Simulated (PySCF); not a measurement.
**[GeH3]− (SMILES [GeH3-]) at QCISD(T)/STO-3G**

Aim: the energy change on altering one bond length of [GeH3]− at QCISD(T)/STO-3G, from 2 runs. The job is set up through a Python script.

Program for the calculation: PySCF 2.14.0.

7 further runs of the same task are left out: 7 set aside as unsound or not needed.

## 1. The molecule

[GeH3]−: 4 atoms, total charge -1, spin state singlet. As SMILES, `[GeH3-]`. The shape comes from GFN2-xTB, which is rough for such elements, and wasn't checked as a minimum.

Bond lengths: Ge1–H2 1.750 Å, Ge1–H3 1.752 Å, Ge1–H4 1.758 Å. Angles: H2–Ge1–H3 89.2°, H2–Ge1–H4 89.5°, H3–Ge1–H4 89.4°.

## 2. The energy at QCISD(T)/STO-3G

File job.py:

```python
from pyscf import gto, scf, cc

mol = gto.M(
    atom='Ge 0.468920 -0.274960 -0.542070; H 0.935040 0.154290 1.089240; H -0.940860 -1.090590 0.102250; H -0.463100 1.211260 -0.649430',
    max_memory=1860,
    spin=0,
    verbose=3,
    basis='sto-3g',
    charge=-1,
)

myscf = scf.RHF(mol)
myscf.conv_tol = 1e-10
myscf.kernel()
if not myscf.converged:
    myscf = myscf.newton().run(myscf.mo_coeff, myscf.mo_occ)

mycc = cc.QCISD(myscf, frozen=9)
mycc.kernel()
e_t = mycc.qcisd_t()
etot = mycc.e_tot + e_t
print('E = %.10f Eh' % etot)
```

Started as:

```console
$ OMP_NUM_THREADS=1 python job.py
```

Standard output:

```text
converged SCF energy = -2053.23666034963
E(QCISD) = -2053.306061438647  E_corr = -0.06940108901982014
QCISD(T) correction = -0.000190765696229341
E = -2053.3062522043 Eh
```

It took 0.54 s on 1 thread of Arm Neoverse V2, shared host; peak memory 0.1 GiB.

## 3. The distorted shape at the same level

File job.py:

```python
from pyscf import gto, cc

mol = gto.M(
    atom='''
Ge     1.766713    -1.923796    -0.922929
H      2.647552    -1.112631     2.159800
H     -0.897386    -3.465113     0.294659
H     -0.875132     2.288950    -1.227245
''',
    basis='sto-3g',
    verbose=3,
    max_memory=1860,
    spin=0,
    unit='bohr',
    charge=-1,
)

calc0 = mol.RHF()
calc0.conv_tol = 1e-10
calc0.kernel()
if not calc0.converged:
    calc0 = calc0.newton().run(calc0.mo_coeff, calc0.mo_occ)

mycc = cc.QCISD(calc0, frozen=9)
mycc.kernel()
e_t = mycc.qcisd_t()
energy = mycc.e_tot + e_t
print('Final energy', energy)
```

Started as:

```console
$ OMP_NUM_THREADS=1 python job.py
```

Standard output:

```text
converged SCF energy = -2053.09256582362
E(QCISD) = -2053.19713271789  E_corr = -0.1045668942732573
QCISD(T) correction = -0.000282799769610162
Final energy -2053.1974155176595
```

Wall time 0.64 s (1 thread of Arm Neoverse V2, shared host); peak memory 0.12 GiB.

## 4. What came out

At QCISD(T)/STO-3G, 9 core orbitals frozen:

```
                                                              quantity           value
                                             first shape: total energy  -2053.30625 Eh
                      first shape: HOMO energy (Hartree–Fock orbitals)         2.02 eV
                      first shape: LUMO energy (Hartree–Fock orbitals)        18.57 eV
    first shape: HOMO–LUMO gap (to an unbound level, set by the basis)        16.55 eV
              first shape: correlation energy (9 core orbitals frozen)       -69.6 mEh
                                           first shape: (T) correction       -0.19 mEh
                                            first shape: T1 diagnostic           0.008
                                         distorted shape: total energy  -2053.19742 Eh
                  distorted shape: HOMO energy (Hartree–Fock orbitals)         2.46 eV
                  distorted shape: LUMO energy (Hartree–Fock orbitals)        12.81 eV
distorted shape: HOMO–LUMO gap (to an unbound level, set by the basis)        10.35 eV
          distorted shape: correlation energy (9 core orbitals frozen)      -104.8 mEh
                                       distorted shape: (T) correction       -0.28 mEh
                                        distorted shape: T1 diagnostic           0.037
    energy change with the Ge1–H4 bond stretched from 1.758 to 2.636 Å        2.962 eV
```

With the Ge1–H4 bond stretched from 1.758 to 2.636 Å the energy rises by 2.96 eV (68 kcal/mol). The first shape isn't relaxed at this level, so the change isn't measured from a minimum. The minimal basis adds a large error of its own. The triples (first shape) make up 0.3 % of the correlation energy. The HOMO (first shape) lies at positive energy, 2.02 eV: the electron is unbound at this level or held by a compact basis; values depend on the basis. The T1 diagnostic (distorted shape) of 0.037 is above the customary mark for such species, so a single reference may not serve. The triples (distorted shape) make up 0.3 % of the correlation energy. The HOMO (distorted shape) lies at positive energy, 2.46 eV: the electron is unbound at this level or held by a compact basis; values depend on the basis.
